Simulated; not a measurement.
# Bi2Te3 (012): surface energy and levels, part 2 of 2

Aim: for Bi2Te3, compute energy, relaxation and work function or band edges of the (012) face.

DFT PBE+D3(BJ), scalar-relativistic, plane waves, PAW.

**5. Relaxing the (012) slab**

Input file input.yaml:

```yaml
crystal:
  lattice:
    - [4.3877690381, 0.0, 0.0]
    - [0.0, 10.4143177318, 0.0]
    - [0.0, 0.0, 25.2498283745]
  atoms:
    - { symbol: Bi, position: [0.0, 0.1293063991, 0.2970317219] }
    - { symbol: Te, position: [0.5, 0.9112443772, 0.3261940908] }
    - { symbol: Bi, position: [0.0, 0.6931823553, 0.3553564597] }
    - { symbol: Te, position: [0.5, 0.5023738196, 0.387337804] }
    - { symbol: Te, position: [0.0, 0.2313593119, 0.4110230111] }
    - { symbol: Bi, position: [0.5, 0.0405507762, 0.4430043554] }
    - { symbol: Te, position: [0.0, 0.8224887544, 0.4721667243] }
    - { symbol: Bi, position: [0.5, 0.6044267325, 0.5013290932] }
    - { symbol: Te, position: [0.0, 0.4136181968, 0.5333104375] }
    - { symbol: Te, position: [0.5, 0.1426036891, 0.5569956446] }
    - { symbol: Bi, position: [0.0, 0.9517951534, 0.5889769889] }
    - { symbol: Te, position: [0.5, 0.7337331316, 0.6181393578] }
    - { symbol: Bi, position: [0.0, 0.5156711097, 0.6473017267] }
    - { symbol: Te, position: [0.5, 0.324862574, 0.679283071] }
    - { symbol: Te, position: [0.0, 0.0538480663, 0.7029682781] }
basis:
  ecutwfc: 420
kpoints:
  mp_grid: { grid: [8, 4, 1] }
hamiltonian:
  xc: pbe
  dispersion: d3bj
scf:
  occupations: { method: gaussian, width: 0.05 }
output:
  forces: true
  eigenvalues: true
  write_density: true
  write_potential: true
  elf: true
  volumetric_format: npy
relax:
  adjacent_minimum: "off"
  f_tol: 0.02
  max_steps: 60
efield:
  axis: 3
  dipole_correction: true
  ramp_width: 0.04
```

The run is started by

```bash
dft run input.yaml --threads 8 --pin off --max-ram 15360MiB --backend cpu --events-out ev --progress --plain --runs-dir out
```

Standard output:

```text
Warning: RAYON_NUM_THREADS=8 ignored (pool sized by the plan → 8); use --threads N
Engine: dft, aarch64-unknown-linux-gnu
Pseudopotentials: kind: paw
Pseudopotential: Bi, paw, valence charge 15, recommended cutoff 420 eV (normal), Bi.paw
Pseudopotential: Te, paw, valence charge 16, recommended cutoff 420 eV (normal), Te.paw
Functional definition: PBE
  parameter kappa = 0.804
  parameter beta = 0.06672455060314922
  exchange = pbe_x(kappa = kappa, mu = beta*pi^2/3)
  correlation = pbe_c(beta = beta)
Crystal: 15 atoms, lattice volume = 1153.807 Å³
Basis set: ecut = 420 eV, 22625 PW (Γ), exchange–correlation on 60×144×360 points (8 copies of the dense FFT grid, shifted against one another)
Bands: 141, of which v1, the nominal top of the filled ones, is band 117 counted from 1 (116 counted from 0)
Symmetry: 2 space group operations
Space group: Pm (ITA 6), of the structure as read, at distance tolerance 1.0e-4 Å
k-points: 15 of 32 (time reversal used)
Non-local potential: Bi, projectors of the file, l = 0: 2, l = 1: 2, l = 2: 2, l = 3: 2
Non-local potential: Te, projectors of the file, l = 0: 2, l = 1: 2, l = 2: 2, l = 3: 2
PAW form: soft (Blöchl's): semilocal exchange-correlation on the pseudo side does not see the compensation charge
PAW one-centre angular grid: Bi, 590 points (default); XC on 64 Gauss nodes
PAW one-centre angular grid: Te, 590 points (default); XC on 64 Gauss nodes
Initial density: superposition of atomic densities (neutral atoms: chi_scale 0, normalization atom), corrected by the library's trained network
Initial wavefunctions: pseudopotential atomic-orbital guess
Functional: x = pbe(κ = 0.804, μ = 0.2195149727645171), c = pbe(β = 0.06672455060314922)
SCF iter   1: F=—  HF=-137204.260332 eV  |F-HF|=—  |Δ(HF+E_count)|=         —  Δρ=2.44e-3  dr2=1.43e0  ethr=1.77e-3  p=-0.276 e·Å  D=-4.33e-2 V/Å  ΔV_dip=1.09 eV  dr2_dipole=8.33e-1  V_vac-E_F(+/−)=5.04/3.95 eV  ⟨swp⟩=7.1  Hψ=8893  notcnv=0  defer=109
efield: sawtooth ramp at fractional position 0.9800 (placed from the atoms, in the widest stretch of the axis that holds none; the zero of the levels goes with the place), width 0.0400; the density the first Hamiltonian is built on has a dipole p = -0.276 e·Å; the dipole correction subtracts the counter field D = -4.33e-2 V/Å, which shifts the + side's vacuum level by +1.09 eV against the − side's; the planar-averaged density in the ramp window peaks in size at 9.1e-6 e/Å³
preconditioner: auto → LDOS  [metal: Δε(μ)=0.020 eV  Ē_g=7.975 eV  σ=0.050 eV  W_gap=0.21  n_scr=192 (ndim 8)  ℏωp=10.0 eV  f_vac=0.518  D(μ)=12.54/eV (n_scr^D=42)  β→1.0]
SCF iter   2: F=—  HF=-137204.234323 eV  |F-HF|=—  |Δ(HF+E_count)|=   2.60e-2  Δρ=1.50e-3  dr2=3.28e-1  ethr=6.10e-4  p=-0.352 e·Å  D=-5.53e-2 V/Å  ΔV_dip=1.40 eV  dr2_dipole=2.02e-1  V_vac-E_F(+/−)=5.15/3.75 eV  ⟨swp⟩=2.0  Hψ=2530  notcnv=0  defer=230
SCF iter   3: F=—  HF=-137204.224357 eV  |F-HF|=—  |Δ(HF+E_count)|=   9.97e-3  Δρ=5.37e-4  dr2=1.58e-2  ethr=1.40e-4  p=-0.330 e·Å  D=-5.18e-2 V/Å  ΔV_dip=1.31 eV  dr2_dipole=1.05e-3  V_vac-E_F(+/−)=5.09/3.78 eV  ⟨swp⟩=2.0  Hψ=1995  notcnv=0  defer=250
SCF iter   4: F=—  HF=-137204.223545 eV  |F-HF|=—  |Δ(HF+E_count)|=   8.12e-4  Δρ=2.56e-4  dr2=7.57e-3  ethr=6.77e-6  p=-0.336 e·Å  D=-5.27e-2 V/Å  ΔV_dip=1.33 eV  dr2_dipole=1.35e-3  V_vac-E_F(+/−)=5.09/3.76 eV  ⟨swp⟩=2.0  Hψ=2323  notcnv=0  defer=250
SCF iter   5: F=—  HF=-137204.223050 eV  |F-HF|=—  |Δ(HF+E_count)|=   4.95e-4  Δρ=1.91e-4  dr2=3.88e-3  ethr=3.24e-6  p=-0.338 e·Å  D=-5.30e-2 V/Å  ΔV_dip=1.34 eV  dr2_dipole=1.58e-3  V_vac-E_F(+/−)=5.09/3.75 eV  ⟨swp⟩=1.1  Hψ=2116  notcnv=0  defer=250
SCF iter   6: F=—  HF=-137204.222800 eV  |F-HF|=—  |Δ(HF+E_count)|=   2.50e-4  Δρ=7.43e-5  dr2=7.97e-4  ethr=1.66e-6  p=-0.339 e·Å  D=-5.31e-2 V/Å  ΔV_dip=1.34 eV  dr2_dipole=4.17e-4  V_vac-E_F(+/−)=5.09/3.75 eV  ⟨swp⟩=2.0  Hψ=1979  notcnv=0  defer=250
SCF iter   7: F=—  HF=-137204.222779 eV  |F-HF|=—  |Δ(HF+E_count)|=   2.07e-5  Δρ=2.84e-5  dr2=5.86e-5  ethr=3.41e-7  p=-0.338 e·Å  D=-5.30e-2 V/Å  ΔV_dip=1.34 eV  dr2_dipole=4.12e-6  V_vac-E_F(+/−)=5.09/3.75 eV  ⟨swp⟩=2.0  Hψ=1908  notcnv=0  defer=250
SCF iter   8: F=—  HF=-137204.222777 eV  |F-HF|=—  |Δ(HF+E_count)|=   1.90e-6  Δρ=1.58e-5  dr2=1.82e-5  ethr=2.50e-8  p=-0.338 e·Å  D=-5.30e-2 V/Å  ΔV_dip=1.34 eV  dr2_dipole=7.91e-10  V_vac-E_F(+/−)=5.09/3.75 eV  ⟨swp⟩=2.0  Hψ=2250  notcnv=0  defer=250
SCF iter   9: F=-137204.222772 eV  HF=-137204.222775 eV  |F-HF|=3.83e-6  |Δ(HF+E_count)|=   1.63e-6  Δρ=9.66e-6  dr2=4.74e-6  ethr=4.27e-9  p=-0.338 e·Å  D=-5.30e-2 V/Å  ΔV_dip=1.34 eV  dr2_dipole=1.10e-7  V_vac-E_F(+/−)=5.09/3.75 eV  ⟨swp⟩=23.1  Hψ=22737  notcnv=0
SCF 1 converged in 9 iterations: F = -137204.222772 eV  dr2 = 4.74e-6
relax step   1: F+E_penalty+E_count = -137204.22277164 eV  Δ(F+E_penalty+E_count) = +0.000e0 eV  max|allowed force component| = 1.121e0 eV/Å  Δτ_max = 0.0000 Å  (9 SCF iters, dr2 threshold 1.00e-5 eV, accepted)
[... from here on, the SCF cycles and remarks between the steps are left out ...]
relax step   2: F+E_penalty+E_count = -137204.93104651 eV  Δ(F+E_penalty+E_count) = -7.083e-1 eV  max|allowed force component| = 5.865e-1 eV/Å  Δτ_max = 0.1948 Å  (8 SCF iters, dr2 threshold 7.86e-5 eV, accepted)
relax step   3: F+E_penalty+E_count = -137205.15907433 eV  Δ(F+E_penalty+E_count) = -2.280e-1 eV  max|allowed force component| = 4.572e-1 eV/Å  Δτ_max = 0.1921 Å  (7 SCF iters, dr2 threshold 2.15e-5 eV, accepted)
relax step   4: F+E_penalty+E_count = -137205.24098857 eV  Δ(F+E_penalty+E_count) = -8.191e-2 eV  max|allowed force component| = 1.709e-1 eV/Å  Δτ_max = 0.1178 Å  (5 SCF iters, dr2 threshold 5.72e-5 eV, accepted)
relax step   5: F+E_penalty+E_count = -137205.25059383 eV  Δ(F+E_penalty+E_count) = -9.605e-3 eV  max|allowed force component| = 9.434e-2 eV/Å  Δτ_max = 0.0792 Å  (6 SCF iters, dr2 threshold 4.08e-6 eV, accepted)
relax step   6: F+E_penalty+E_count = -137205.25877047 eV  Δ(F+E_penalty+E_count) = -8.177e-3 eV  max|allowed force component| = 4.590e-2 eV/Å  Δτ_max = 0.0575 Å  (7 SCF iters, dr2 threshold 1.24e-6 eV, accepted)
relax step   7: F+E_penalty+E_count = -137205.25991342 eV  Δ(F+E_penalty+E_count) = -1.143e-3 eV  max|allowed force component| = 2.959e-2 eV/Å  Δτ_max = 0.0264 Å  (7 SCF iters, dr2 threshold 4.99e-7 eV, accepted)
relax step   8: F+E_penalty+E_count = -137205.26035170 eV  Δ(F+E_penalty+E_count) = -4.383e-4 eV  max|allowed force component| = 3.635e-2 eV/Å  Δτ_max = 0.0220 Å  (7 SCF iters, accepted)
relax step   9: F+E_penalty+E_count = -137205.26080324 eV  Δ(F+E_penalty+E_count) = -4.515e-4 eV  max|allowed force component| = 1.455e-2 eV/Å  Δτ_max = 0.0208 Å  (6 SCF iters, dr2 threshold 5.49e-7 eV, accepted)
relax step  10: F+E_penalty+E_count = -137205.26080338 eV  Δ(F+E_penalty+E_count) = -1.393e-7 eV  max|allowed force component| = 1.455e-2 eV/Å  Δτ_max = 0.0000 Å  (3 SCF iters, accepted)
WARN: The output density's exchange-correlation potential varies sharply where the density is thin. Do not read a vacuum level from v_tot or v_xc, or from such a field of the output density. On a cell that repeats whose density bears no net charge and no dipole along the vacuum's axis use v_es (v_loc + v_h of the components); under efield.dipole_correction with no amplitude use v_es + v_field, which holds any external_charges[].barrier, or the levels of the report's work_function block, which leave it out; under a non-zero efield.amplitude the vacuum is tilted and has no level; on a cell that repeats and bears such a dipole with no correction it is tilted too, and efield.dipole_correction with no amplitude gives each side of its ramp a level where efield: is served; in a cell that repeats whose density bears a net charge (total_charge, or a fill off its count) it is curved and has none; of a slab under crystal.periodic whose density bears no net charge use v_es, which has a level on each side, short of where the two are joined; of another it falls or rises all the way out and has none; of a slab beside external_charges read slab_vacuum_level instead, which it has where they leave it neutral. The grid or the basis barely resolves most such structure, and the values can differ between equally converged runs; as a rule a tighter scf.convergence.dr2_threshold does not remove it. Where the density itself ripples (under the LDA too) a higher basis.ecutwfc lessens it. The files hold the spikes' plane waves up to the density's cutoff. Files: v_tot_of_output_density and the like, and their columns of v_z.tsv (output.write_potential); v_xc_of_output_density and the like, and their columns of v_comp_z.tsv (output.write_potential_components). Measured: with its Gaussian average of σ = 0.25 Å subtracted twice, the exchange-correlation potential is over 0.1 eV at 97 of the grid points where the equally averaged density (valence and model cores) is under 1e-3 e/Å³, and 0.211 eV at the most among them, at an averaged density of 9.9e-9 e/Å³. The input density's (outcome.potential() and, of a run that writes arrays, v_tot and v_xc) is over 0.1 eV, so measured, at 42 points of its own thin density, 0.149 eV at the most. See output.write_potential in the manual, Limitations
SCF converged after 3 iterations
Free energy (F): -137205.260803 eV
Harris-Foulkes:  -137205.260803 eV  (|F-HF|=4.13e-8)
Internal energy: -137205.254883 eV  (E = F + TS)
E sigma→0 (E₀):  -137205.257843 eV
Entropy (-TS):   -0.005921 eV (-0.395 meV/atom)
Fermi energy:    1.835660 eV
Dipole field:    D = -0.046089 V/Å  (p = -0.293878 e·Å, saw-weighted, corrected)
Work function:   Φ+ = 4.8078 eV   Φ− = 3.6440 eV
Levels:          The Fermi level and band energies are counted from a zero that moves with the ramp; work functions are not
--- Per-component energies (eV) ---
  E_band       = -4766.768911
  E_kinetic    = 3430.308521
  E_local      = -165409.540826  (includes V_loc(G=0)·N_el)
  E_nonlocal   = 570.627687
  E_hartree    = 81786.875901
  E_xc         = -2023.640823
  E_vxc        = -1797.971410  (∫ρ·V_xc dr)
  E_paw        = -105938.135651  (= ΣΔE_a)
  E_vpaw       = -5134.484976  (= ΣTr[D̂ρ^β])
  E_aug_tail   = -0.004221  (compensation charges beyond the density's cutoff)
  E_efield     = 0.006772  (sawtooth field / dipole correction)
  E_vefield    = 0.547209  (∫n·V_field dr)
  E_ewald      = 50383.452689
  E_disp       = -5.204931  (pairwise vdW)
  E_smearing   = -0.005921  (= −TS)
  E_closure    = 0.000000  (closes the sum)
  Σ components = -137205.260803   (vs F -137205.260803, Δ=0.00e0)
--- Forces (eV/Å), atoms counted from 1 ---
  atom   1  Bi     0.00000000    -0.00219356    -0.00485116
  atom   2  Te     0.00000000    -0.00621068    -0.00592169
  atom   3  Bi     0.00000000     0.01390314    -0.00224572
  atom   4  Te     0.00000000    -0.01273415    -0.00196141
  atom   5  Te     0.00000000    -0.00184828     0.00879242
  atom   6  Bi     0.00000000     0.00723151     0.01074164
  atom   7  Te     0.00000000    -0.00256180    -0.00926236
  atom   8  Bi     0.00000000     0.01455209     0.01418710
  atom   9  Te     0.00000000    -0.00602925     0.00322984
  atom  10  Te     0.00000000    -0.00151069    -0.00000855
  atom  11  Bi     0.00000000     0.00161382    -0.00932088
  atom  12  Te     0.00000000    -0.01046335    -0.00570474
  atom  13  Bi     0.00000000     0.00180766    -0.00838888
  atom  14  Te     0.00000000    -0.00456658     0.00264351
  atom  15  Te     0.00000000     0.00899771     0.00807018
  max |Σ_I F_I| component: 1.24e-5 eV/Å
--- Band table (eV; the first three rows and the last of 15) ---
  k-point 0: bands = ["-35.5847", "-35.5794", "-35.4906", "-35.4695", "-35.4563", "-35.4441", "-35.4159", "-35.4149", "-35.3975", "-35.3945", "-35.3890", "-35.3830", "-35.3801", "-35.3378", "-35.3353", "-35.3341", "-35.3338", "-35.3326", "-35.3168", "-35.3124", "-35.3102", "-35.3095", "-35.1962", "-35.1742", "-35.1464", "-34.9968", "-34.9696", "-34.9545", "-34.8895", "-34.8885", "-34.8708", "-34.8688", "-34.7918", "-34.7753", "-34.7606", "-34.7555", "-34.7429", "-34.7052", "-34.7040", "-34.7037", "-34.3689", "-34.3237", "-34.3193", "-34.2129", "-34.2124", "-21.9164", "-21.9082", "-21.8903", "-21.8627", "-21.8548", "-21.8537", "-21.8431", "-21.8393", "-21.8366", "-21.8143", "-21.5957", "-21.5933", "-21.5257", "-21.5231", "-21.5223", "-21.5033", "-21.4981", "-21.4932", "-21.4849", "-21.4810", "-21.2498", "-21.2483", "-21.2328", "-21.2073", "-21.2036", "-21.2027", "-21.1551", "-21.1421", "-21.0725", "-21.0663", "-11.7015", "-11.2157", "-10.9379", "-10.6244", "-10.2841", "-10.0865", "-9.7604", "-9.3429", "-8.7777", "-8.3469", "-8.1912", "-7.7769", "-7.4812", "-7.0018", "-6.8102", "-2.9048", "-2.8043", "-2.2203", "-1.7222", "-1.6972", "-1.5748", "-1.2225", "-1.1583", "-1.0246", "-0.8057", "-0.7547", "-0.7333", "-0.5723", "-0.4029", "-0.2556", "-0.1587", "-0.0618", "-0.0282", "0.1075", "0.1626", "0.3477", "0.4581", "0.5259", "0.6575", "0.9313", "1.3643", "1.6023", "1.8120", "2.3528", "2.4988", "2.6627", "2.9235", "3.2184", "3.2707", "3.5464", "3.5589", "3.6326", "3.7238", "3.7919", "3.8534", "4.1214", "4.1806", "4.3092", "4.3159", "4.9785", "5.1079", "5.7007", "5.7669", "6.0570", "6.1364", "6.2953"]
[... 3 lines left out ...]
--- Relaxed structure (10 steps of the walk, 10 accepted, 0 SCFs on fresh bases) ---
  F+E_penalty+E_count = -137205.26080338 eV   max|allowed force component| = 1.455e-2 eV/Å
  atoms:
    - { symbol: Bi, position: [0.0, 0.13479583719522378, 0.3036934499134352] }
    - { symbol: Te, position: [0.5, 0.9450213436716618, 0.3130374500276406] }
    - { symbol: Bi, position: [0.0, 0.7113345661795131, 0.3627144566949027] }
    - { symbol: Te, position: [0.5, 0.5209007782649318, 0.3797728371286148] }
    - { symbol: Te, position: [0.0, 0.24194409556515886, 0.4101215718222268] }
    - { symbol: Bi, position: [0.5, 0.04647854142909673, 0.4464922412072328] }
    - { symbol: Te, position: [0.0, 0.8286714379560562, 0.4684209091908543] }
    - { symbol: Bi, position: [0.5, 0.6101057388156346, 0.5109233945423739] }
    - { symbol: Te, position: [0.0, 0.4106414213483352, 0.5326468852174803] }
    - { symbol: Te, position: [0.5, 0.14657093483137645, 0.5554511676153281] }
    - { symbol: Bi, position: [0.0, 0.9481617034535504, 0.5965541001461191] }
    - { symbol: Te, position: [0.5, 0.7271099420365069, 0.6174264750981994] }
    - { symbol: Bi, position: [0.0, 0.4686966161002549, 0.6477431489164114] }
    - { symbol: Te, position: [0.5, 0.28191616903895683, 0.6750937241067684] }
    - { symbol: Te, position: [0.0, 0.0487153212137433, 0.7003269533724117] }
```

Run time: 8.5 min. Hardware: 8 threads of Arm Neoverse V1, shared host; peak memory 6.2 GiB.

Step by step:

```csv
step,energy from step 1 (eV/cell),largest force component (eV/Å)
1,0.0000,1.1213
2,-0.7083,0.5865
3,-0.9363,0.4572
4,-1.0182,0.1709
5,-1.0278,0.0943
6,-1.0360,0.0459
7,-1.0371,0.0296
8,-1.0376,0.0363
9,-1.0380,0.0146
10,-1.0380,0.0146
```

Step 1 is the start.

From the log: work function 4.81 eV (top face), 3.64 eV (bottom face); dipole along +c -0.294 e·Å per cell.

Plane-averaged electrostatic potential energy of an electron across the slab, counted from the Fermi level:

(z (Å), V (eV)): (1.68, 3.64), (2.24, 3.64), (2.52, 3.64), (3.09, 3.64), (3.37, 3.64), (3.93, 3.64), (4.49, 3.64), (4.77, 3.63), (5.33, 3.59), (5.61, 3.54), (6.17, 3.20), (6.73, 1.73), (7.01, -0.34), (7.57, -3.47), (7.86, -3.09), (8.42, -2.92), (8.70, -4.02), (9.26, -4.20), (9.82, -2.33), (10.10, -1.41), (10.66, -1.97), (10.94, -4.22), (11.50, -3.66), (12.06, -1.39), (12.34, -2.84), (12.91, -4.74), (13.19, -3.95), (13.75, -0.94), (14.31, -1.39), (14.59, -3.11), (15.15, -4.16), (15.43, -2.94), (15.99, -3.77), (16.55, -4.18), (16.83, -2.29), (17.39, 0.58), (17.67, 1.33), (18.24, 2.26), (18.52, 3.02), (19.08, 4.43), (19.64, 4.73), (19.92, 4.77), (20.48, 4.80), (20.76, 4.80), (21.32, 4.81), (21.88, 4.81), (22.16, 4.81), (22.72, 4.81), (23.01, 4.81), (23.57, 4.81)

Density in a lattice plane of the grid's cell (edges 10.41 and 25.25 Å, at 0.000 of the third edge), which holds Bi and Te.

Values in e/Å³, 12 rows by 6 columns:
```
0.00 0.00 0.00 0.00 0.00 0.00
0.00 0.00 0.00 0.00 0.00 0.00
0.21 0.05 0.00 0.00 0.00 0.01
0.66 0.16 0.15 3.95 0.03 0.03
3.43 0.04 0.15 0.21 0.03 0.29
0.05 0.02 0.40 0.31 0.08 1.46
0.04 1.26 0.70 0.03 0.16 0.31
0.11 1.66 0.03 0.02 1.29 0.15
0.03 0.19 0.01 0.00 0.00 0.00
0.00 0.00 0.00 0.00 0.00 0.00
0.00 0.00 0.00 0.00 0.00 0.00
0.00 0.00 0.00 0.00 0.00 0.00
```
Columns run along the first of these edges and rows up along the second, over one cell in 6 and 12 even steps from the bottom left corner. Atoms in the plane (fractional): Bi at (0.13, 0.30), Bi at (0.71, 0.36), Te at (0.24, 0.41), Te at (0.83, 0.47), Te at (0.41, 0.53), Bi at (0.95, 0.60), Bi at (0.47, 0.65), Te at (0.05, 0.70).

ELF in the same plane.

Ten even steps from '0' (0.00) to '9' (0.76):
```
0000000000
0000000000
0000000000
1000000001
9820000008
1260364008
7712416004
3201541022
5108161016
1008671667
2377100726
0614503552
2465004160
4145002730
1797000000
0131000000
0000000000
0000000000
0000000000
0000000000
```
Columns run along the first of these edges and rows up along the second, over one cell in 10 and 20 even steps from the bottom left corner. Atoms in the plane (fractional): Bi at (0.13, 0.30), Bi at (0.71, 0.36), Te at (0.24, 0.41), Te at (0.83, 0.47), Te at (0.41, 0.53), Bi at (0.95, 0.60), Bi at (0.47, 0.65), Te at (0.05, 0.70).

Both are smooth fields of the valence electrons: close to the nuclei they are not physical.

Maxima of ELF outside the ion cores: 0.86 beside Te, off the lines to its neighbours, 1.5 Å from Te; 0.72 beside Bi, off the lines to its neighbours, 1.6 Å from Bi; 0.67 on the Te–Bi line, 1.3 Å from Te.

**6. What the (012) slab gives**

γ = (E_slab − N E_bulk) / (2A); here N = 15 and A = 45.70 Å².

|  | as cut | relaxed |
| --- | --- | --- |
| surface energy, mean of both faces | 0.85 J/m² | 0.66 J/m² |
| gap of the slab on the mesh | none (metal or semimetal) | none (metal or semimetal) |
| work function | 5.09 eV (top face), 3.75 eV (bottom face) | 4.81 eV (top face), 3.64 eV (bottom face) |
| bulk valence top under the vacuum level | 5.25 eV (top face), 3.91 eV (bottom face) | n/a |
| bulk conduction bottom under the vacuum level | 4.98 eV (top face), 3.64 eV (bottom face) | n/a |
| dipole along +c (e·Å/cell) | -0.338 | -0.294 |

The bulk's band edges are placed through the mean potential in the slab's middle.

Spacings of the planes, from the bottom up:

```csv
plane,atoms,"spacing to the next, as cut (Å)",relaxed (Å),change (%),rumpling (Å)
1,Bi,0.736,0.236,-68.0,0.000
2,Te,0.736,1.254,+70.3,0.000
3,Bi,0.808,0.431,-46.7,0.000
4,Te,0.598,0.766,+28.1,0.000
5,Te,0.808,0.918,+13.7,0.000
6,Bi,0.736,0.554,-24.8,0.000
7,Te,0.736,1.073,+45.7,0.000
8,Bi,0.808,0.549,-32.1,0.000
9,Te,0.598,0.576,-3.7,0.000
10,Te,0.808,1.038,+28.5,0.000
11,Bi,0.736,0.527,-28.4,0.000
12,Te,0.736,0.765,+4.0,0.000
13,Bi,0.808,0.691,-14.5,0.000
14,Te,0.598,0.637,+6.5,0.000
15,Te,,,,0.000
```

**7. Outcome**

This closing draws on all 2 parts.

| quantity | value |
| --- | --- |
| surface energy, (012), cut with Te on top | 0.66 J/m² |
| work function, (012), cut with Te on top | 4.81 eV (top face), 3.64 eV (bottom face) |

In words: The outermost spacing at the top of (012) expands by 6.5 %, and relaxation gains 0.183 J/m² a face. Another spacing, gap 2 from the bottom, changes more, by +70.3 %. Inner planes relax by over 3 % too, so the slab is too thin to hold a bulk-like region. These runs have no spin-orbit coupling; with Bi, Te it would split and shift bands.
